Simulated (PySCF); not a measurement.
**C₂H₄ClFGaN: NMR shifts at several levels of theory**

How much do the NMR shifts of C₂H₄ClFGaN (`CC#[N+][Ga@@H-]([F])[Cl]`) depend on the level of theory, and what does each level cost?

The runs use PySCF 2.14.0, with density-fitted response routines of our own; the level of theory stands in each step. All values are computed, except where a source is named. Atoms count from 0, in the outputs and in this text.

### 1 The molecule as given

10 atoms, charge 0, multiplicity 1; geometry from: GFN2-xTB. The atoms were then displaced at random by about 0.01 Å, so the start is not that level's minimum.

Bonds of the start (Å): C0–C1 1.40, C1–N2 1.13, N2–Ga3 2.18, Ga3–F4 1.79, Ga3–Cl5 2.08, C0–H6 1.10, C0–H7 1.11, C0–H8 1.06, Ga3–H9 1.51.

### 2 Optimising the geometry at PBE0-D3(BJ)/def2-SVP

Job settings and geometry (Å):

```
{"job": {"xc": "PBE0", "basis": "def2-SVP", "d3": "d3bj", "grid": 1, "shake": 0.01, "kind": "geom"}, "charge": 0, "multiplicity": 1}
C     -2.072580    -0.243570     0.170790
C     -0.722130    -0.008160     0.443080
N      0.370680     0.164990     0.684330
Ga     2.366180     0.207470    -0.201320
F      1.864400    -1.127790    -1.282440
Cl     2.359740     2.098670    -1.073070
H     -2.698030     0.224970     0.949220
H     -2.320130     0.243940    -0.798550
H     -2.287210    -1.284500     0.133430
H      3.189500    -0.296940     0.953470
```

Run with:

```sh
OMP_NUM_THREADS=1 python probes_run.py task.json out
```

One launch serves the whole session: the jobs run in the order shown.

What it wrote:

```text
step   0  E = -2617.13824636  max force = 0.056771
step   1  E = -2617.14690472  max force = 0.004832
step   2  E = -2617.14712626  max force = 0.004241
step   3  E = -2617.14747457  max force = 0.003703
step   4  E = -2617.14770674  max force = 0.002796
step   5  E = -2617.14792335  max force = 0.002457
step   6  E = -2617.14815186  max force = 0.001749
step   7  E = -2617.14841325  max force = 0.002219
step   8  E = -2617.14848327  max force = 0.002323
step   9  E = -2617.14851264  max force = 0.001861
step  10  E = -2617.14851979  max force = 0.001746
step  11  E = -2617.14852193  max force = 0.001651
step  12  E = -2617.14852649  max force = 0.001603
step  13  E = -2617.14852969  max force = 0.001591
step  14  E = -2617.14852976  max force = 0.001604
step  15  E = -2617.14852910  max force = 0.001623
step  16  E = -2617.14852861  max force = 0.001634
step  17  E = -2617.14852837  max force = 0.001642
step  18  E = -2617.14852825  max force = 0.001645
step  19  E = -2617.14852820  max force = 0.001646
step  20  E = -2617.14852817  max force = 0.001647
step  21  E = -2617.14852813  max force = 0.001648
step  22  E = -2617.14852810  max force = 0.001649
step  23  E = -2617.14852807  max force = 0.001650
step  24  E = -2617.14852804  max force = 0.001652
step  25  E = -2617.14852801  max force = 0.001652
step  26  E = -2617.14852799  max force = 0.001652
step  27  E = -2617.14852798  max force = 0.001653
step  28  E = -2617.14852796  max force = 0.001653
step  29  E = -2617.14852795  max force = 0.001654
step  30  E = -2617.14852794  max force = 0.001654
step  31  E = -2617.14852793  max force = 0.001655
step  32  E = -2617.14852792  max force = 0.001655
step  33  E = -2617.14852792  max force = 0.001655
step  34  E = -2617.14852791  max force = 0.001655
step  35  E = -2617.14852791  max force = 0.001655
step  36  E = -2617.14852791  max force = 0.001656
step  37  E = -2617.14852791  max force = 0.001656
step  38  E = -2617.14852791  max force = 0.001655
step  39  E = -2617.14852791  max force = 0.001655
step  40  E = -2617.14852792  max force = 0.001656
step  41  E = -2617.14852792  max force = 0.001656
step  42  E = -2617.14852792  max force = 0.001656
step  43  E = -2617.14852793  max force = 0.001656
step  44  E = -2617.14852793  max force = 0.001656
step  45  E = -2617.14852794  max force = 0.001656
optimisation not converged
```

It took 5.1 min on 1 thread of Arm Neoverse V1, shared host; peak memory 0.52 GiB.

Relaxation path: (not every step is listed)

```csv
step,energy from step 0 (eV),largest force component (eV/Å)
0,0.0000,2.9193
1,-0.2356,0.2485
2,-0.2416,0.2181
3,-0.2511,0.1904
4,-0.2574,0.1438
5,-0.2633,0.1263
6,-0.2695,0.0899
7,-0.2767,0.1141
8,-0.2786,0.1195
11,-0.2796,0.0849
14,-0.2798,0.0825
17,-0.2798,0.0844
20,-0.2798,0.0847
23,-0.2798,0.0848
26,-0.2798,0.0849
29,-0.2798,0.0851
32,-0.2798,0.0851
35,-0.2798,0.0851
38,-0.2798,0.0851
40,-0.2798,0.0852
41,-0.2798,0.0852
42,-0.2798,0.0852
43,-0.2798,0.0852
44,-0.2798,0.0852
45,-0.2798,0.0852
```

Distances of close pairs at the start and the end, largest changes first:

```csv
bond,before (Å),after (Å),change (Å)
Ga3–Cl5,2.082,2.172,+0.090
N2–Ga3,2.184,2.111,-0.072
Ga3–H9,1.505,1.554,+0.049
C0–C1,1.398,1.445,+0.047
C0–H8,1.063,1.099,+0.036
Ga3–F4,1.790,1.766,-0.024
C1–N2,1.132,1.151,+0.018
C0–H7,1.113,1.100,-0.013
```

The next job starts from the end point, and lists it.

The optimisation stopped before it met its thresholds, so this geometry is not quite a stationary point, and what follows inherits that.

```csv
at the end point,value
point group (found at 0.08 Å tolerance),C1
"rotational constants (GHz, main isotopes)","2.722, 1.054, 0.854"
dipole moment (D),8.76
```

### 3 Nuclear shieldings: HF/pcSseg-1

Job settings and geometry (Å):

```
{"job": {"kind": "nmr", "xc": "HF", "basis": "pcSseg-1", "pop": false}, "charge": 0, "multiplicity": 1}
C     -2.233987    -0.129944     0.132947
C     -0.791150    -0.074864     0.186891
N      0.357650    -0.016521     0.217666
Ga     2.450095     0.043199    -0.056785
F      2.459060    -1.164038    -1.345661
Cl     2.549475     2.071057    -0.828608
H     -2.659023     0.360830     1.019920
H     -2.584254     0.388189    -0.771442
H     -2.564804    -1.177715     0.101564
H      3.066873    -0.320672     1.322321
```

With the program's defaults for keys left out, this is: GIAO HF/pcSseg-1 NMR shielding, non-relativistic, gas phase.

What it wrote:

```text
final grid: 91536 points
cycle   1  E = -2614.3754071156  dE = -1.284e-01  |g| = 8.571e-01  |ddm| = 2.836e+00
cycle   2  E = -2614.4809806491  dE = -1.056e-01  |g| = 6.150e-01  |ddm| = 8.374e-01
cycle   3  E = -2614.5332664252  dE = -5.229e-02  |g| = 7.450e-02  |ddm| = 3.247e-01
cycle   4  E = -2614.5350735611  dE = -1.807e-03  |g| = 4.137e-02  |ddm| = 1.010e-01
cycle   5  E = -2614.5354574262  dE = -3.839e-04  |g| = 1.013e-02  |ddm| = 3.661e-02
cycle   6  E = -2614.5354910352  dE = -3.361e-05  |g| = 3.894e-03  |ddm| = 1.099e-02
cycle   7  E = -2614.5354956045  dE = -4.569e-06  |g| = 8.465e-04  |ddm| = 4.681e-03
cycle   8  E = -2614.5354959288  dE = -3.243e-07  |g| = 2.073e-04  |ddm| = 1.423e-03
cycle   9  E = -2614.5354959444  dE = -1.558e-08  |g| = 6.942e-05  |ddm| = 3.024e-04
cycle  10  E = -2614.5354959454  dE = -1.048e-09  |g| = 2.035e-05  |ddm| = 5.930e-05
cycle  11  E = -2614.5354959456  dE = -1.601e-10  |g| = 5.162e-06  |ddm| = 2.719e-05
converged SCF energy = -2614.5354959456

GIAO shielding tensors (ppm)
atom      isotropic    diamagn.    paramagn.     s11        s22        s33       span
  0 C      189.826     245.393     -55.567    183.347    183.575    202.556     19.209
  1 C       60.857     270.759    -209.902    -52.421    -50.305    285.298    337.719
  2 N       22.146     341.758    -319.612   -133.106   -126.669    326.214    459.319
  3 Ga    1738.367    2634.968    -896.601   1521.856   1759.172   1934.074    412.218
  4 F      413.055     477.811     -64.755    376.598    424.330    438.239     61.642
  5 Cl    1038.943    1149.164    -110.221    975.352   1045.395   1096.081    120.729
  6 H       29.357      26.592       2.765     24.212     26.873     36.985     12.774
  7 H       29.185      27.164       2.021     23.935     27.192     36.429     12.494
  8 H       29.309      26.764       2.545     24.121     26.867     36.940     12.819
  9 H       27.796      27.344       0.451     21.600     22.144     39.643     18.042
```

Run time: 12 s. Hardware: 1 thread of Arm Neoverse V1, shared host; peak memory 0.93 GiB.

The references, computed at this level on geometries of the same kind, shield at (ppm): 1H TMS 31.69, 13C TMS 190.8, 19F CFCl3 246.4, 15N NH3 265.7, 71Ga GaH4- 1839, 35Cl HCl 956. Their shielding less the atom's gives the shift. The references are single molecules in the gas phase, so shifts against H2O, NH3, PH3, H3PO4 or CFCl3 are not on the usual liquid scales and can be off by tens of ppm. Shifts against hydride references such as AlH4− lie on their own scale. Atoms listed in one row are averaged.

```csv
atoms,environment,σ (ppm),δ (ppm)
C1,nitrilium-type carbon,60.9,130.0
C0,methyl carbon α to a nitrile,189.8,1.0
H9,"hydrogen on a Ga bonded to Cl, F, N",27.80,3.89
"H6, H7, H8",hydrogen on a methyl carbon α to a nitrile,29.28,2.40
N2,donor nitrogen of a Lewis adduct,22.1,243.6
Ga3,"Ga bonded to Cl, F, N, H",1738,101
F4,fluorine bonded to Ga,413.1,-166.7
Cl5,chlorine bonded to Ga,1039,-83
```

### 4 Nuclear shieldings: LDA/pcSseg-1

The job, as its differences from that of step 3:

```diff
@@ -1,2 +1,2 @@
-{"job": {"kind": "nmr", "xc": "HF", "basis": "pcSseg-1", "pop": false}, "charge": 0, "multiplicity": 1}
+{"job": {"kind": "nmr", "xc": "LDA", "basis": "pcSseg-1", "pop": false}, "charge": 0, "multiplicity": 1}
 C     -2.233987    -0.129944     0.132947
```

Level: GIAO LDA/pcSseg-1 NMR shielding, non-relativistic, gas phase.

What it wrote:

```text
coarse grid: 44400 points
cycle   1  E = -2611.6115960614  dE = -7.630e-02  |g| = 1.564e+00  |ddm| = 3.088e+00
cycle   2  E = -2610.3948327509  dE =  1.217e+00  |g| = 3.166e+00  |ddm| = 2.786e+00
cycle   3  E = -2611.7455617578  dE = -1.351e+00  |g| = 8.376e-01  |ddm| = 2.361e+00
cycle   4  E = -2611.8501141949  dE = -1.046e-01  |g| = 1.829e-01  |ddm| = 5.420e-01
cycle   5  E = -2611.8392518279  dE =  1.086e-02  |g| = 2.877e-01  |ddm| = 2.695e-01
cycle   6  E = -2611.8561900197  dE = -1.694e-02  |g| = 3.251e-02  |ddm| = 1.509e-01
cycle   7  E = -2611.8564098255  dE = -2.198e-04  |g| = 1.373e-02  |ddm| = 3.620e-02
cycle   8  E = -2611.8564511144  dE = -4.129e-05  |g| = 2.701e-03  |ddm| = 1.248e-02
cycle   9  E = -2611.8564523781  dE = -1.264e-06  |g| = 6.224e-04  |ddm| = 2.375e-03
final grid: 91536 points
cycle  10  E = -2611.8564929604  dE =  5.334e-08  |g| = 1.297e-03  |ddm| = 1.703e-03
cycle  11  E = -2611.8564916066  dE =  1.354e-06  |g| = 3.134e-03  |ddm| = 2.662e-03
cycle  12  E = -2611.8564932094  dE = -1.603e-06  |g| = 4.169e-04  |ddm| = 1.894e-03
cycle  13  E = -2611.8564932437  dE = -3.426e-08  |g| = 1.549e-04  |ddm| = 3.089e-04
cycle  14  E = -2611.8564932485  dE = -4.763e-09  |g| = 9.663e-06  |ddm| = 8.852e-05
cycle  15  E = -2611.8564932485  dE = -1.501e-11  |g| = 3.667e-06  |ddm| = 9.563e-06
converged SCF energy = -2611.8564932485

GIAO shielding tensors (ppm)
atom      isotropic    diamagn.    paramagn.     s11        s22        s33       span
  0 C      182.312     251.321     -69.009    172.326    172.730    201.880     29.555
  1 C       57.858     269.706    -211.848    -49.415    -46.443    269.431    318.846
  2 N       14.551     339.064    -324.513   -143.310   -136.651    323.615    466.924
  3 Ga    1423.840    2637.923   -1214.083   1163.380   1486.704   1621.436    458.056
  4 F      309.638     476.112    -166.475    237.051    324.091    367.771    130.720
  5 Cl     888.372    1148.622    -260.249    761.548    871.790   1031.779    270.231
  6 H       28.696      26.684       2.012     23.772     26.470     35.846     12.074
  7 H       28.543      27.414       1.129     23.505     26.783     35.342     11.837
  8 H       28.659      26.914       1.745     23.687     26.470     35.820     12.133
  9 H       25.561      26.413      -0.852     19.257     19.759     37.666     18.409
```

It took 18 s on 1 thread of Arm Neoverse V1, shared host; peak memory 0.74 GiB.

Key values: δ C1 122.9, C0 -1.6, N2 257.4, Ga3 229, H9 5.27, H6 2.20 ppm (means over like atoms).

### 5 NMR shieldings: PBE/pcSseg-1

The job, as its differences from that of step 4:

```diff
@@ -1,2 +1,2 @@
-{"job": {"kind": "nmr", "xc": "LDA", "basis": "pcSseg-1", "pop": false}, "charge": 0, "multiplicity": 1}
+{"job": {"kind": "nmr", "xc": "PBE", "basis": "pcSseg-1", "pop": false}, "charge": 0, "multiplicity": 1}
 C     -2.233987    -0.129944     0.132947
```

Method: GIAO PBE/pcSseg-1 NMR shielding, non-relativistic, gas phase.

What it wrote:

```text
coarse grid: 44400 points
cycle   1  E = -2617.1595499944  dE = -6.062e-02  |g| = 1.507e+00  |ddm| = 3.089e+00
cycle   2  E = -2615.8447450718  dE =  1.315e+00  |g| = 3.201e+00  |ddm| = 2.898e+00
cycle   3  E = -2617.2979271393  dE = -1.453e+00  |g| = 8.059e-01  |ddm| = 2.456e+00
cycle   4  E = -2617.3963388113  dE = -9.841e-02  |g| = 1.732e-01  |ddm| = 5.584e-01
cycle   5  E = -2617.3876212721  dE =  8.718e-03  |g| = 2.594e-01  |ddm| = 2.435e-01
cycle   6  E = -2617.4014425086  dE = -1.382e-02  |g| = 3.337e-02  |ddm| = 1.398e-01
cycle   7  E = -2617.4016778102  dE = -2.353e-04  |g| = 1.284e-02  |ddm| = 3.246e-02
cycle   8  E = -2617.4017139380  dE = -3.613e-05  |g| = 2.490e-03  |ddm| = 1.188e-02
cycle   9  E = -2617.4017150441  dE = -1.106e-06  |g| = 5.537e-04  |ddm| = 2.229e-03
final grid: 91536 points
cycle  10  E = -2617.4017667260  dE =  2.473e-08  |g| = 1.156e-03  |ddm| = 1.599e-03
cycle  11  E = -2617.4017657533  dE =  9.727e-07  |g| = 2.659e-03  |ddm| = 2.405e-03
cycle  12  E = -2617.4017669287  dE = -1.175e-06  |g| = 3.815e-04  |ddm| = 1.691e-03
cycle  13  E = -2617.4017669564  dE = -2.774e-08  |g| = 1.472e-04  |ddm| = 2.804e-04
cycle  14  E = -2617.4017669608  dE = -4.331e-09  |g| = 1.110e-05  |ddm| = 8.285e-05
cycle  15  E = -2617.4017669608  dE = -2.910e-11  |g| = 4.545e-06  |ddm| = 1.048e-05
converged SCF energy = -2617.4017669608

GIAO shielding tensors (ppm)
atom      isotropic    diamagn.    paramagn.     s11        s22        s33       span
  0 C      179.480     249.701     -70.221    170.045    170.415    197.979     27.934
  1 C       62.303     269.720    -207.417    -43.556    -40.767    271.232    314.787
  2 N       20.780     339.498    -318.717   -133.452   -127.376    323.169    456.620
  3 Ga    1476.870    2637.910   -1161.040   1222.649   1540.682   1667.277    444.628
  4 F      318.834     476.693    -157.859    248.683    331.202    376.617    127.934
  5 Cl     914.313    1149.094    -234.781    800.336    896.200   1046.401    246.065
  6 H       29.048      26.921       2.127     24.291     26.942     35.910     11.618
  7 H       28.901      27.678       1.223     24.033     27.257     35.413     11.381
  8 H       29.013      27.162       1.852     24.209     26.945     35.886     11.677
  9 H       26.319      27.108      -0.789     20.045     20.544     38.367     18.323
```

It took 21 s on 1 thread of Arm Neoverse V1, shared host; peak memory 0.74 GiB.

In short: δ C1 117.7, C0 0.6, N2 244.3, Ga3 187, H9 4.88, H6 2.21 ppm (means over like atoms).

### 6 Shielding tensors: BLYP/pcSseg-1

The job, as its differences from that of step 5:

```diff
@@ -1,2 +1,2 @@
-{"job": {"kind": "nmr", "xc": "PBE", "basis": "pcSseg-1", "pop": false}, "charge": 0, "multiplicity": 1}
+{"job": {"kind": "nmr", "xc": "BLYP", "basis": "pcSseg-1", "pop": false}, "charge": 0, "multiplicity": 1}
 C     -2.233987    -0.129944     0.132947
```

Method: GIAO BLYP/pcSseg-1 NMR shielding, non-relativistic, gas phase.

What it wrote:

```text
coarse grid: 44400 points
cycle   1  E = -2617.9033056978  dE = -4.110e-02  |g| = 1.557e+00  |ddm| = 3.105e+00
cycle   2  E = -2616.3953789055  dE =  1.508e+00  |g| = 3.392e+00  |ddm| = 3.100e+00
cycle   3  E = -2618.0500144228  dE = -1.655e+00  |g| = 8.561e-01  |ddm| = 2.642e+00
cycle   4  E = -2618.1602055241  dE = -1.102e-01  |g| = 1.814e-01  |ddm| = 5.969e-01
cycle   5  E = -2618.1506461326  dE =  9.559e-03  |g| = 2.726e-01  |ddm| = 2.589e-01
cycle   6  E = -2618.1657566493  dE = -1.511e-02  |g| = 3.713e-02  |ddm| = 1.473e-01
cycle   7  E = -2618.1660494075  dE = -2.928e-04  |g| = 1.464e-02  |ddm| = 3.648e-02
cycle   8  E = -2618.1660957132  dE = -4.631e-05  |g| = 2.916e-03  |ddm| = 1.350e-02
cycle   9  E = -2618.1660971966  dE = -1.483e-06  |g| = 6.285e-04  |ddm| = 2.547e-03
final grid: 91536 points
cycle  10  E = -2618.1661614208  dE =  8.582e-08  |g| = 1.328e-03  |ddm| = 1.727e-03
cycle  11  E = -2618.1661600237  dE =  1.397e-06  |g| = 3.160e-03  |ddm| = 2.792e-03
cycle  12  E = -2618.1661616808  dE = -1.657e-06  |g| = 4.782e-04  |ddm| = 1.977e-03
cycle  13  E = -2618.1661617257  dE = -4.489e-08  |g| = 1.683e-04  |ddm| = 3.427e-04
cycle  14  E = -2618.1661617313  dE = -5.606e-09  |g| = 1.120e-05  |ddm| = 9.685e-05
cycle  15  E = -2618.1661617313  dE = -3.092e-11  |g| = 4.137e-06  |ddm| = 1.120e-05
converged SCF energy = -2618.1661617313

GIAO shielding tensors (ppm)
atom      isotropic    diamagn.    paramagn.     s11        s22        s33       span
  0 C      175.132     249.095     -73.962    165.988    166.334    193.076     27.088
  1 C       58.774     269.706    -210.932    -48.759    -45.901    270.983    319.742
  2 N       16.289     339.225    -322.936   -139.980   -133.510    322.358    462.338
  3 Ga    1475.141    2637.690   -1162.549   1221.898   1538.180   1665.345    443.447
  4 F      315.727     477.422    -161.695    243.896    325.866    377.419    133.523
  5 Cl     903.121    1149.389    -246.268    783.209    881.090   1045.065    261.857
  6 H       29.215      27.168       2.047     24.562     27.225     35.859     11.297
  7 H       29.070      27.978       1.092     24.305     27.540     35.364     11.058
  8 H       29.180      27.423       1.757     24.477     27.227     35.835     11.358
  9 H       26.493      27.385      -0.892     20.224     20.713     38.544     18.320
```

Run time: 22 s. Hardware: 1 thread of Arm Neoverse V1, shared host; peak memory 0.74 GiB.

This run: δ C1 116.5, C0 0.2, N2 246.3, Ga3 178, H9 4.87, H6 2.21 ppm (means over like atoms).

### 7 Nuclear shieldings: BP86/pcSseg-1

The job, as its differences from that of step 6:

```diff
@@ -1,2 +1,2 @@
-{"job": {"kind": "nmr", "xc": "BLYP", "basis": "pcSseg-1", "pop": false}, "charge": 0, "multiplicity": 1}
+{"job": {"kind": "nmr", "xc": "BP86", "basis": "pcSseg-1", "pop": false}, "charge": 0, "multiplicity": 1}
 C     -2.233987    -0.129944     0.132947
```

Method: GIAO BP86/pcSseg-1 NMR shielding, non-relativistic, gas phase.

What it wrote:

```text
coarse grid: 44400 points
cycle   1  E = -2618.2098826176  dE = -5.864e-02  |g| = 1.505e+00  |ddm| = 3.085e+00
cycle   2  E = -2616.9198704828  dE =  1.290e+00  |g| = 3.180e+00  |ddm| = 2.832e+00
cycle   3  E = -2618.3511482946  dE = -1.431e+00  |g| = 7.928e-01  |ddm| = 2.377e+00
cycle   4  E = -2618.4462121749  dE = -9.506e-02  |g| = 1.759e-01  |ddm| = 5.420e-01
cycle   5  E = -2618.4375707718  dE =  8.641e-03  |g| = 2.610e-01  |ddm| = 2.459e-01
cycle   6  E = -2618.4515667418  dE = -1.400e-02  |g| = 3.254e-02  |ddm| = 1.399e-01
cycle   7  E = -2618.4517908555  dE = -2.241e-04  |g| = 1.278e-02  |ddm| = 3.221e-02
cycle   8  E = -2618.4518267267  dE = -3.587e-05  |g| = 2.475e-03  |ddm| = 1.168e-02
cycle   9  E = -2618.4518276854  dE = -9.587e-07  |g| = 5.464e-04  |ddm| = 2.187e-03
final grid: 91536 points
cycle  10  E = -2618.4518714456  dE =  3.214e-09  |g| = 1.077e-03  |ddm| = 1.475e-03
cycle  11  E = -2618.4518705200  dE =  9.256e-07  |g| = 2.497e-03  |ddm| = 2.202e-03
cycle  12  E = -2618.4518716162  dE = -1.096e-06  |g| = 4.075e-04  |ddm| = 1.554e-03
cycle  13  E = -2618.4518716490  dE = -3.274e-08  |g| = 1.414e-04  |ddm| = 2.916e-04
cycle  14  E = -2618.4518716529  dE = -3.927e-09  |g| = 1.050e-05  |ddm| = 8.131e-05
cycle  15  E = -2618.4518716529  dE = -3.320e-11  |g| = 4.588e-06  |ddm| = 1.093e-05
converged SCF energy = -2618.4518716529

GIAO shielding tensors (ppm)
atom      isotropic    diamagn.    paramagn.     s11        s22        s33       span
  0 C      178.709     249.873     -71.164    169.367    169.725    197.036     27.669
  1 C       62.149     270.073    -207.925    -43.778    -40.957    271.181    314.959
  2 N       21.020     339.494    -318.474   -133.075   -126.995    323.130    456.206
  3 Ga    1470.845    2637.971   -1167.126   1216.705   1534.022   1661.808    445.104
  4 F      319.342     476.654    -157.311    249.502    330.960    377.564    128.062
  5 Cl     911.587    1149.169    -237.582    796.858    891.643   1046.261    249.403
  6 H       29.099      26.972       2.128     24.360     27.003     35.935     11.575
  7 H       28.952      27.729       1.224     24.101     27.316     35.440     11.339
  8 H       29.065      27.214       1.851     24.280     27.004     35.912     11.633
  9 H       26.320      27.167      -0.847     20.053     20.556     38.352     18.299
```

Wall time 21 s (1 thread of Arm Neoverse V1, shared host); peak memory 0.74 GiB.

Key values: δ C1 117.6, C0 1.0, N2 242.1, Ga3 188, H9 4.95, H6 2.23 ppm (means over like atoms).

[end of part 1 of 2]
